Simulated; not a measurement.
# Cs2B5: from a guess to a relaxed structure, part 2 of 2

Aim: relax a trial structure of Cs2B5 and see where it ends.

DFT PBE, scalar-relativistic, plane waves, PAW.

### 4 Final relaxation

The end of the coarse run is made exact in the group found at a tolerance of 0.06 Å and reduced to its primitive cell.

input.yaml reads:

```yaml
crystal:
  lattice:
    - [2.8843771602, 1.6652959299, 6.5292804036]
    - [-2.8843771602, 1.6652959299, 6.5292804036]
    - [0.0, -3.3305918598, 6.5292804036]
  atoms:
    - { symbol: Cs, position: [0.5, 0.5, 0.5] }
    - { symbol: Cs, position: [0.0, 0.0, 0.0] }
    - { symbol: B, position: [0.671284202, 0.671284202, 0.671284202] }
    - { symbol: B, position: [0.328715798, 0.328715798, 0.328715798] }
    - { symbol: B, position: [0.5, 0.5, 0.0] }
    - { symbol: B, position: [0.0, 0.5, 0.5] }
    - { symbol: B, position: [0.5, 0.0, 0.5] }
basis:
  ecutwfc: 420
kpoints:
  mp_grid: { grid: [12, 12, 12] }
hamiltonian:
  xc: pbe
scf:
  occupations: { method: gaussian, width: 0.1 }
output:
  forces: true
  stress: true
  eigenvalues: true
  write_density: true
  write_potential: true
  elf: true
  volumetric_format: npy
relax:
  adjacent_minimum: "off"
  f_tol: 0.01
  max_steps: 80
  cell: { stress_tol: 0.05 }
```

On the command line:

```console
dft run input.yaml --threads 1 --pin off --max-ram 2560MiB --backend cpu --events-out ev --progress --plain --runs-dir out
```

Standard output:

```text
Warning: RAYON_NUM_THREADS=1 ignored (pool sized by the plan → 1); use --threads N
Engine: dft, aarch64-unknown-linux-gnu
Pseudopotentials: kind: paw
Pseudopotential: Cs, paw, valence charge 9, recommended cutoff 420 eV (normal), Cs.paw
Pseudopotential: B, paw, valence charge 3, recommended cutoff 420 eV (normal), B.paw
Functional definition: PBE
  parameter kappa = 0.804
  parameter beta = 0.06672455060314922
  exchange = pbe_x(kappa = kappa, mu = beta*pi^2/3)
  correlation = pbe_c(beta = beta)
Crystal: 7 atoms, lattice volume = 188.174 Å³
Basis set: ecut = 420 eV, 3717 PW (Γ), exchange–correlation on 100×100×100 points (8 copies of the dense FFT grid, shifted against one another)
Bands: 24, of which v1, the nominal top of the filled ones, is band 17 counted from 1 (16 counted from 0)
Symmetry: 12 space group operations
Space group: R-3m (ITA 166), of the structure as read, at distance tolerance 5.7e-5 Å
k-points: 189 of 1728
Non-local potential: Cs, projectors of the file, l = 0: 3, l = 1: 2, l = 2: 2, l = 3: 2
Non-local potential: B, projectors of the file, l = 0: 2, l = 1: 2, l = 2: 1
PAW form: soft (Blöchl's): semilocal exchange-correlation on the pseudo side does not see the compensation charge
PAW one-centre angular grid: Cs, 194 points (default); XC on 64 Gauss nodes
PAW one-centre angular grid: B, 110 points (default); XC on 64 Gauss nodes
Initial density: superposition of atomic densities (neutral atoms: chi_scale 0, normalization atom), corrected by the library's trained network
Initial wavefunctions: pseudopotential atomic-orbital guess
Functional: x = pbe(κ = 0.804, μ = 0.2195149727645171), c = pbe(β = 0.06672455060314922)
SCF iter   1: F=—  HF=-12116.893772 eV  |F-HF|=—  |Δ(HF+E_count)|=         —  Δρ=4.59e-3  dr2=4.29e-2  ethr=1.77e-3  ⟨swp⟩=9.9  Hψ=29799  notcnv=0
preconditioner: auto → LDOS  [metal: Δε(μ)=0.002 eV  Ē_g=8.777 eV  σ=0.100 eV  W_gap=0.01  n_scr=28 (ndim 8)  ℏωp=14.6 eV  f_vac=0.169  D(μ)=2.49/eV (n_scr^D=14)  β→1.0]
SCF iter   2: F=—  HF=-12116.893908 eV  |F-HF|=—  |Δ(HF+E_count)|=   1.36e-4  Δρ=1.23e-3  dr2=3.15e-3  ethr=1.30e-4  ⟨swp⟩=2.0  Hψ=8592  notcnv=0  defer=291
SCF iter   3: F=—  HF=-12116.894568 eV  |F-HF|=—  |Δ(HF+E_count)|=   6.60e-4  Δρ=4.15e-4  dr2=5.77e-4  ethr=9.56e-6  ⟨swp⟩=2.0  Hψ=7281  notcnv=0  defer=291
SCF iter   4: F=—  HF=-12116.894552 eV  |F-HF|=—  |Δ(HF+E_count)|=   1.65e-5  Δρ=9.83e-5  dr2=3.17e-5  ethr=1.75e-6  ⟨swp⟩=2.0  Hψ=6030  notcnv=0  defer=291
SCF iter   5: F=—  HF=-12116.894582 eV  |F-HF|=—  |Δ(HF+E_count)|=   2.98e-5  Δρ=2.76e-5  dr2=2.08e-6  ethr=9.61e-8  ⟨swp⟩=2.1  Hψ=6836  notcnv=0  defer=291
SCF iter   6: F=-12116.894583 eV  HF=-12116.894583 eV  |F-HF|=3.85e-8  |Δ(HF+E_count)|=   1.15e-6  Δρ=4.21e-6  dr2=7.83e-8  ethr=3.03e-10  ⟨swp⟩=15.7  Hψ=40574  notcnv=0
SCF 1 converged in 6 iterations: F = -12116.894583 eV  dr2 = 7.83e-8
  Residual-converged pass: ⟨swp⟩=1.1  Hψ=5313  notcnv=0  max |occ|·‖R‖ = 7.1e-9 eV (tolerance 1.0e-8 eV)  dr2=7.83e-8  dr2_onsite=7.63e-10  max |Δocc| = 6.6e-12
relax step   1: F+E_penalty+E_count = -12116.89458281 eV  Δ(F+E_penalty+E_count) = +0.000e0 eV  max|allowed force component| = 1.511e-2 eV/Å  Δτ_max = 0.0000 Å  P = -0.006 GPa  Ω = 188.174 Å³  (6 SCF iters, dr2 threshold 1.00e-7 eV, accepted)
Crystal: 7 atoms, lattice volume = 188.907 Å³
Basis set: ecut = 420 eV, 3729 PW (Γ), exchange–correlation on 100×100×100 points (8 copies of the dense FFT grid, shifted against one another)
Initial density: handed on by an earlier stage of this run
Initial wavefunctions: those handed on with the density
iter 1 solved again at ethr=1.21e-6 eV; its pass at ethr=3.10e-3 eV (dr2=3.98e-4 eV) is discarded
SCF iter   1: F=—  HF=-12116.895570 eV  |F-HF|=—  |Δ(HF+E_count)|=         —  Δρ=3.14e-4  dr2=3.45e-4  ethr=1.21e-6  ⟨swp⟩=3.0  Hψ=25865  notcnv=0
preconditioner: auto → LDOS  [metal: Δε(μ)=0.007 eV  Ē_g=8.803 eV  σ=0.100 eV  W_gap=0.04  n_scr=28 (ndim 8)  ℏωp=14.5 eV  f_vac=0.166  D(μ)=2.63/eV (n_scr^D=14)  β→1.0]
SCF iter   2: F=—  HF=-12116.895504 eV  |F-HF|=—  |Δ(HF+E_count)|=   6.51e-5  Δρ=1.23e-4  dr2=3.58e-5  ethr=1.05e-6  ⟨swp⟩=2.0  Hψ=6523  notcnv=0
SCF iter   3: F=—  HF=-12116.895523 eV  |F-HF|=—  |Δ(HF+E_count)|=   1.81e-5  Δρ=2.92e-5  dr2=6.09e-6  ethr=1.09e-7  ⟨swp⟩=2.0  Hψ=7252  notcnv=0
SCF iter   4: F=—  HF=-12116.895522 eV  |F-HF|=—  |Δ(HF+E_count)|=   8.26e-7  Δρ=1.62e-5  dr2=8.55e-7  ethr=1.84e-8  ⟨swp⟩=2.5  Hψ=6461  notcnv=0
SCF iter   5: F=-12116.895522 eV  HF=-12116.895522 eV  |F-HF|=1.82e-8  |Δ(HF+E_count)|=   1.83e-7  Δρ=2.59e-6  dr2=3.61e-8  ethr=5.27e-10  ⟨swp⟩=12.0  Hψ=34382  notcnv=0
SCF 2 converged in 5 iterations: F = -12116.895522 eV  dr2 = 3.61e-8
relax step   2: F+E_penalty+E_count = -12116.89552151 eV  Δ(F+E_penalty+E_count) = -9.387e-4 eV  max|allowed force component| = 1.095e-2 eV/Å  Δτ_max = 0.0028 Å  P = +0.008 GPa  Ω = 188.907 Å³  energy of the carried Pulay correction = -2.871e-4 eV  (5 SCF iters, dr2 threshold 1.74e-7 eV, accepted)
Crystal: 7 atoms, lattice volume = 189.378 Å³
Basis set: ecut = 420 eV, 3747 PW (Γ), exchange–correlation on 100×100×100 points (8 copies of the dense FFT grid, shifted against one another)
iter 1 solved again at ethr=4.19e-7 eV; its pass at ethr=3.10e-3 eV (dr2=1.38e-4 eV) is discarded
SCF iter   1: F=—  HF=-12116.895542 eV  |F-HF|=—  |Δ(HF+E_count)|=         —  Δρ=1.90e-4  dr2=1.20e-4  ethr=4.19e-7  ⟨swp⟩=3.0  Hψ=25771  notcnv=0
preconditioner: auto → LDOS  [metal: Δε(μ)=0.000 eV  Ē_g=8.803 eV  σ=0.100 eV  W_gap=0.00  n_scr=28 (ndim 8)  ℏωp=14.5 eV  f_vac=0.166  D(μ)=2.65/eV (n_scr^D=14)  β→1.0]
SCF iter   2: F=—  HF=-12116.895529 eV  |F-HF|=—  |Δ(HF+E_count)|=   1.34e-5  Δρ=7.98e-5  dr2=1.65e-5  ethr=3.63e-7  ⟨swp⟩=2.0  Hψ=6293  notcnv=0
SCF iter   3: F=—  HF=-12116.895530 eV  |F-HF|=—  |Δ(HF+E_count)|=   9.06e-7  Δρ=2.39e-5  dr2=3.45e-6  ethr=5.01e-8  ⟨swp⟩=2.0  Hψ=7217  notcnv=0
SCF iter   4: F=—  HF=-12116.895546 eV  |F-HF|=—  |Δ(HF+E_count)|=   1.60e-5  Δρ=1.18e-5  dr2=5.71e-7  ethr=1.05e-8  ⟨swp⟩=2.8  Hψ=6561  notcnv=0
SCF iter   5: F=—  HF=-12116.895546 eV  |F-HF|=—  |Δ(HF+E_count)|=   1.16e-7  Δρ=2.35e-6  dr2=3.21e-8  ethr=1.73e-9  ⟨swp⟩=2.7  Hψ=6513  notcnv=0
SCF iter   6: F=-12116.895546 eV  HF=-12116.895546 eV  |F-HF|=1.60e-10  |Δ(HF+E_count)|=   5.08e-9  Δρ=3.33e-7  dr2=2.83e-10  ethr=4.85e-11  ⟨swp⟩=9.7  Hψ=28729  notcnv=0
SCF 3 converged in 6 iterations: F = -12116.895546 eV  dr2 = 2.83e-10
relax step   3: F+E_penalty+E_count = -12116.89554593 eV  Δ(F+E_penalty+E_count) = -2.442e-5 eV  max|allowed force component| = 7.410e-3 eV/Å  Δτ_max = 0.0028 Å  P = +0.009 GPa  Ω = 189.378 Å³  energy of the carried Pulay correction = -4.708e-4 eV  (6 SCF iters, dr2 threshold 1.60e-8 eV, accepted)
Initial wavefunctions: pseudopotential atomic-orbital guess (no wavefunctions were taken with the density)
iter 1 solved again at ethr=2.20e-7 eV; its pass at ethr=3.10e-3 eV (dr2=7.25e-5 eV) is discarded
SCF iter   1: F=—  HF=-12116.895961 eV  |F-HF|=—  |Δ(HF+E_count)|=         —  Δρ=1.10e-5  dr2=2.44e-8  ethr=2.20e-7  ⟨swp⟩=4.0  Hψ=43870  notcnv=0
eigensolver tolerance schedule: the retry pair's looser diagonalisation over-reported the residual by 2972.03 of it (diagonalisation noise at 0.27 of the residual, at the tolerance the schedule requests for it); recorded, not acted on — ethr = c·dr2/N_el stays at c = 1.0e-1
preconditioner: auto → LDOS  [metal: Δε(μ)=0.016 eV  Ē_g=8.804 eV  σ=0.100 eV  W_gap=0.09  n_scr=28 (ndim 8)  ℏωp=14.5 eV  f_vac=0.166  D(μ)=2.65/eV (n_scr^D=14)  β→1.0]
SCF iter   2: F=—  HF=-12116.895984 eV  |F-HF|=—  |Δ(HF+E_count)|=   2.26e-5  Δρ=9.88e-7  dr2=2.50e-9  ethr=7.39e-11  ⟨swp⟩=2.9  Hψ=8152  notcnv=0
SCF iter   3: F=—  HF=-12116.895984 eV  |F-HF|=—  |Δ(HF+E_count)|=   1.24e-9  Δρ=4.31e-7  dr2=4.48e-10  ethr=7.58e-12  ⟨swp⟩=2.0  Hψ=7333  notcnv=0
SCF iter   4: F=-12116.895984 eV  HF=-12116.895984 eV  |F-HF|=3.64e-12  |Δ(HF+E_count)|=  6.55e-11  Δρ=8.58e-8  dr2=1.33e-11  ethr=1.00e-12  ⟨swp⟩=7.7  Hψ=26414  notcnv=0
SCF 4 converged in 4 iterations: F = -12116.895984 eV  dr2 = 1.33e-11
relax step   4: F+E_penalty+E_count = -12116.89598371 eV  Δ(F+E_penalty+E_count) = -4.378e-4 eV  max|allowed force component| = 7.431e-3 eV/Å  Δτ_max = 0.0000 Å  P = +0.011 GPa  Ω = 189.378 Å³  stress off target by 1.34e-2 GPa  SCF on the basis re-selected at this cell (its energy is not comparable with the rows above)  (4 SCF iters)
basis re-selected at this cell: Δ(F+E_penalty+E_count) = -4.378e-4 eV, ΔP = +0.003 GPa vs the last step (what re-selecting the basis moved, of the pressure what is left beyond the Pulay correction that the steps carried, after the strain that the cell walked since its last selection, with what the two solves' SCF thresholds leave and, on support functions, any second-order correction that the steps lacked; it is no measure of the basis error at this ecutwfc). This SCF's stress stands 1.34e-2 GPa from its target on what of the cell is left free (relax.cell.stress_tol is 5.00e-2 GPa) and its largest allowed force component is 7.43e-3 eV/Å (relax.f_tol is 1.00e-2 eV/Å): within both
SCF converged after 4 iterations
Free energy (F): -12116.895984 eV
Harris-Foulkes:  -12116.895984 eV  (|F-HF|=3.64e-12)
Internal energy: -12116.882758 eV  (E = F + TS)
E sigma→0 (E₀):  -12116.889371 eV
Entropy (-TS):   -0.013226 eV (-1.889 meV/atom)
Fermi energy:    5.022807 eV
--- Per-component energies (eV) ---
  E_band       = -134.167371
  E_kinetic    = 511.182896
  E_local      = -1109.791411  (includes V_loc(G=0)·N_el)
  E_nonlocal   = 124.668383
  E_hartree    = 415.294649
  E_xc         = -503.585581
  E_vxc        = -435.941308  (∫ρ·V_xc dr)
  E_paw        = -10526.478056  (= ΣΔE_a)
  E_vpaw       = -54.875225  (= ΣTr[D̂ρ^β])
  E_aug_tail   = -0.000015  (compensation charges beyond the density's cutoff)
  E_ewald      = -1028.173623
  E_smearing   = -0.013226  (= −TS)
  E_closure    = 0.000000  (closes the sum)
  Σ components = -12116.895984   (vs F -12116.895984, Δ=0.00e0)
--- Forces (eV/Å), atoms counted from 1 ---
  atom   1  Cs    -0.00000000     0.00000000     0.00000000
  atom   2  Cs    -0.00000000     0.00000000    -0.00000000
  atom   3  B      0.00000000    -0.00000000    -0.00743110
  atom   4  B     -0.00000000     0.00000000     0.00743110
  atom   5  B     -0.00000000    -0.00000000     0.00000000
  atom   6  B      0.00000000     0.00000000     0.00000000
  atom   7  B     -0.00000000     0.00000000     0.00000000
  max |Σ_I F_I| component: 8.67e-19 eV/Å
--- Stress (GPa, compression-positive) ---
        0.009973      -0.000000      -0.000000
       -0.000000       0.009973       0.000000
       -0.000000       0.000000       0.013378
  P = ⅓ Tr σ = 0.0111 GPa (0.111 kbar)
--- Band table (eV; the first three rows and the last of 189) ---
  k-point 0: bands = ["-18.4323", "-17.6779", "-5.5359", "-5.3638", "-5.3638", "-5.3476", "-5.0849", "-5.0849", "-4.6074", "-2.9289", "-1.9289", "-1.9289", "1.7491", "1.7491", "2.0392", "4.5336", "5.7420", "5.7420", "5.7995", "6.9431", "6.9431", "7.4409", "7.4409", "7.7239"]
  k-point 1: bands = ["-18.4321", "-17.6775", "-5.7126", "-5.3647", "-5.3602", "-5.3381", "-5.1034", "-4.8923", "-4.6113", "-3.0684", "-1.8725", "-1.7070", "1.6503", "1.7389", "2.0409", "4.5327", "5.2369", "5.6928", "6.3218", "7.0208", "7.0425", "7.2481", "7.3620", "7.5581"]
  k-point 2: bands = ["-18.4315", "-17.6763", "-5.9601", "-5.3735", "-5.3671", "-5.3363", "-5.1521", "-4.6493", "-4.5339", "-3.2838", "-1.7150", "-1.2468", "1.3888", "1.7050", "2.0509", "4.3108", "5.0606", "5.5844", "6.6467", "6.7990", "7.0835", "7.1640", "7.2711", "7.3921"]
  k-point 188: bands = ["-18.4311", "-17.6792", "-5.9549", "-5.3401", "-5.3401", "-5.1205", "-5.1205", "-4.7154", "-4.6289", "-3.0546", "-1.8883", "-1.8883", "1.5133", "1.7432", "1.7432", "5.2931", "5.2931", "5.7277", "5.8455", "7.2654", "7.2654", "7.6964", "7.7262", "8.1161"]
--- Relaxed structure (3 steps of the walk, 3 accepted, 1 SCFs on fresh bases) ---
  F+E_penalty+E_count = -12116.89598371 eV   max|allowed force component| = 7.431e-3 eV/Å   (the final SCF, on the basis selected at the relaxed cell)
  cell:  # Å, volume = 189.3778 Å³
    - [2.881896098049594, 1.6638634879854652, 6.582363208713417]
    - [-2.881896098049594, 1.6638634879854652, 6.582363208713417]
    - [8.395305135900397e-35, -3.3277269759709305, 6.582363208713417]
  atoms:
    - { symbol: Cs, position: [0.5, 0.5, 0.5] }
    - { symbol: Cs, position: [3.1629013728248415e-21, 3.162901372824843e-21, 3.1629013728248716e-21] }
    - { symbol: B, position: [0.6712816026607256, 0.6712816026607256, 0.6712816026607256] }
    - { symbol: B, position: [0.3287183973392743, 0.3287183973392743, 0.3287183973392743] }
    - { symbol: B, position: [0.4999999999999999, 0.4999999999999999, -5.551115123125783e-17] }
    - { symbol: B, position: [-5.551115123125783e-17, 0.4999999999999999, 0.4999999999999999] }
    - { symbol: B, position: [0.4999999999999999, -5.551115123125783e-17, 0.4999999999999999] }
```

It took 3.1 min on 1 thread of Arm Neoverse V2, shared host; peak memory 0.97 GiB.

The steps of the relaxation:

```
step  E - E(step 1) (eV/cell)  largest force component (eV/Å)  pressure (GPa)  volume (Å³)
   1                   0.0000                          0.0151           -0.01       188.17
   2                  -0.0009                          0.0109            0.01       188.91
   3                  -0.0010                          0.0074            0.01       189.38
   4                  -0.0014                          0.0074            0.01       189.38
```

Step 1 is the start. Step 4 repeats the geometry before it on a plane-wave basis chosen anew for that cell, so its energy need not be comparable with the rows above.

Lengths and angles in the start's conventional setting:

|  | before | after | change |
| --- | --- | --- | --- |
| a (Å) | 5.769 | 5.764 | -0.1 % |
| b (Å) | 5.769 | 5.764 | -0.1 % |
| c (Å) | 19.588 | 19.747 | +0.8 % |
| volume (Å³/atom) | 26.88 | 27.05 | +0.6 % |
| shortest distance (Å) | 1.668 | 1.666 | -0.1 % |
| space group (0.01 Å) | R-3m | R-3m | same |

Forces and stress were held to the start's 12 operations: a distortion of lower symmetry was not tested.

The maps below are laid out on this run's own conventional cell (a, b, c = 5.764, 5.764, 19.747 Å).

Density in a lattice plane of the grid's cell (edges 5.76 and 5.76 Å, at 0.000 of the third edge), which holds Cs and B.

Ten even steps from '0' (-0.06 e/Å³) to '9' (1.11 e/Å³):
```
379842123456554221258963
997421124689753212369988
864211235788642112358999
432112346887532111245665
211223467776432211223332
222345664566533221111111
234567754677654322111122
457888766888754432222233
358987667898545543333455
257754445775257754445775
355433334554589876678985
433222223445788866788875
222111122345677645776543
211111112233566546654322
223332211223467776432211
456654211123578864321123
899985321124688753211246
988996321235798642112479
336985212245565432124897
027974212343234321247972
```
Columns run along the first of these edges and rows up along the second, over one cell in 24 and 20 even steps from the bottom left corner. Atoms in the plane (fractional): Cs at (0.00, 0.00), B at (0.67, 0.33), B at (0.33, 0.67), B at (0.50, 0.00), B at (1.00, 0.50), B at (0.50, 0.50).

ELF in the same plane.

Ten even steps from ' ' (0.00) to '@' (0.94):
```
..--##@@##--..::++++--::::--====::..==%%@@##--  
**%%@@##==..::++##%%%%%%%%%%**--..::++%%@@%%**++
@@%%##--....==##@@@@@@@@@@%%++::..::++%%@@@@%%%%
##++::....--++##%%@@@@%%%%**==::....==##%%%%%%%%
::....--==******++++++******==--....::==++**++==
::--==**####**::    --**%%##**==::..............
==++##%%@@%%++    ::##@@@@%%**==----::......::--
::--##@@@@@@++..--##@@@@%%++::==++++==----==++==
  ..##@@@@%%**++%%@@@@##::  ::**%%##++++##%%##::
  ..##@@@@##**##@@@@##..  ..##@@@@##**##@@@@##..
  ::##%%##++++##%%**::  ::##@@@@%%++**%%@@@@##..
::==++==----==++++==::++%%@@@@##--..++@@@@@@##--
==--::......::----==**%%@@@@##::    ++%%@@%%##++
::..............::==**##%%**--    ::**####**==--
::==++**++==::....--==******++++++******==--....
##%%%%%%%%##==....::==**%%%%@@@@%%##++--....::++
@@%%%%@@@@%%++::..::++%%@@@@@@@@@@##==....--##%%
**++**%%@@%%++::..--**%%%%%%%%%%##++::..==##@@%%
..  --##@@%%==..::====--::::--++++::..--##@@##--
    ==%%@@**::..----..      ..----..::**@@%%==  
```
Columns run along the first of these edges and rows up along the second, over one cell in 24 and 20 even steps from the bottom left corner. Atoms in the plane (fractional): Cs at (0.00, 0.00), B at (0.67, 0.33), B at (0.33, 0.67), B at (0.50, 0.00), B at (1.00, 0.50), B at (0.50, 0.50).

Both are smooth fields of the valence electrons: close to the nuclei they are not physical.

The highest ELF values outside the cores: 0.94 on the B–B line, 0.8 Å from B.

### 5 Changed: occupations.method methfessel_paxton, occupations.width 0.01

input.yaml reads:

```yaml
crystal:
  lattice:
    - [2.881896098, 1.663863488, 6.5823632087]
    - [-2.881896098, 1.663863488, 6.5823632087]
    - [0.0, -3.327726976, 6.5823632087]
  atoms:
    - { symbol: Cs, position: [0.5, 0.5, 0.5] }
    - { symbol: Cs, position: [0.0, 0.0, 0.0] }
    - { symbol: B, position: [0.6712816027, 0.6712816027, 0.6712816027] }
    - { symbol: B, position: [0.3287183973, 0.3287183973, 0.3287183973] }
    - { symbol: B, position: [0.5, 0.5, 0.0] }
    - { symbol: B, position: [0.0, 0.5, 0.5] }
    - { symbol: B, position: [0.5, 0.0, 0.5] }
basis:
  ecutwfc: 420
kpoints:
  mp_grid: { grid: [12, 12, 12] }
hamiltonian:
  xc: pbe
scf:
  occupations: { method: methfessel_paxton, width: 0.01 }
output:
  forces: true
  eigenvalues: true
  stress: true
```

On the command line:

```console
dft run input.yaml --threads 1 --pin off --max-ram 2560MiB --backend cpu --events-out ev --progress --plain --runs-dir out
```

Standard output, shortened:

```text
Warning: RAYON_NUM_THREADS=1 ignored (pool sized by the plan → 1); use --threads N
[...]
Pseudopotentials: kind: paw
Pseudopotential: Cs, paw, valence charge 9, recommended cutoff 420 eV (normal), Cs.paw
Pseudopotential: B, paw, valence charge 3, recommended cutoff 420 eV (normal), B.paw
Functional definition: PBE
[...]
Crystal: 7 atoms, lattice volume = 189.378 Å³
Basis set: ecut = 420 eV, 3747 PW (Γ), exchange–correlation on 100×100×100 points (8 copies of the dense FFT grid, shifted against one another)
Bands: 24, of which v1, the nominal top of the filled ones, is band 17 counted from 1 (16 counted from 0)
Symmetry: 12 space group operations
Space group: R-3m (ITA 166), of the structure as read, at distance tolerance 5.7e-5 Å
k-points: 189 of 1728
[...]
SCF iter   1: F=—  HF=-12116.887672 eV  |F-HF|=—  |Δ(HF+E_count)|=         —  Δρ=4.73e-3  dr2=4.65e-2  ethr=1.77e-3  ⟨swp⟩=9.9  Hψ=30489  notcnv=0
[...]
Free energy (F): -12116.887780 eV
[...]
E sigma→0 (E₀):  -12116.887760 eV
Entropy (-TS):   -0.000080 eV (-0.011 meV/atom)
Fermi energy:    5.042417 eV
[...]
--- Forces (eV/Å), atoms counted from 1 ---
  atom   1  Cs    -0.00000000    -0.00000000    -0.00000000
  atom   2  Cs    -0.00000000     0.00000000     0.00000000
  atom   3  B      0.00000000     0.00000000     0.00010565
  atom   4  B      0.00000000    -0.00000000    -0.00010565
  atom   5  B      0.00000000    -0.00000000     0.00000000
  atom   6  B      0.00000000     0.00000000    -0.00000000
  atom   7  B      0.00000000     0.00000000    -0.00000000
[...]
--- Stress (GPa, compression-positive) ---
       -0.004954       0.000000       0.000000
        0.000000      -0.004954       0.000000
        0.000000       0.000000      -0.035796
  P = ⅓ Tr σ = -0.0152 GPa (-0.152 kbar)
--- Band table (eV; the first three rows and the last of 189) ---
[... band rows left out ...]
[...]
```

It took 48 s on 1 thread of Arm Neoverse V2, shared host; peak memory 0.88 GiB.

```tsv
run	ending	energy change	pressure (GPa)	gap (eV)	force (eV/Å)	cycles	time
step 4	converged	0	0.0	0.00	0.01	-	3.1 min
variant	converged	+0.2 meV/atom (σ→0)	0.0	0.00	0.00	8	48 s
```

Changing the smearing hardly moves the energy: +0.2 meV/atom.

### 6 What came out

What follows sums up all 2 parts. Changes of volume or cell count from the first structure of part 1.

```
                              quantity                                                                        value
symmetry at the end (tolerance 0.05 Å)                                                   space group R-3m (No. 166)
                     conventional cell  a = 5.764 Å, b = 5.764 Å, c = 19.747 Å, α = 90.00°, β = 90.00°, γ = 120.00°
                                volume                                                                27.05 Å³/atom
              energy over the elements                                                                +0.60 eV/atom
                       gap on the mesh                                                                 none (metal)
```

In words: The space group R-3m (No. 166) is kept, and the volume per atom grows by 41.4 % from the first guess. With a positive formation energy it can't be a ground state. No finished test with a distortion of lower symmetry is shown, so the end may be a saddle point.
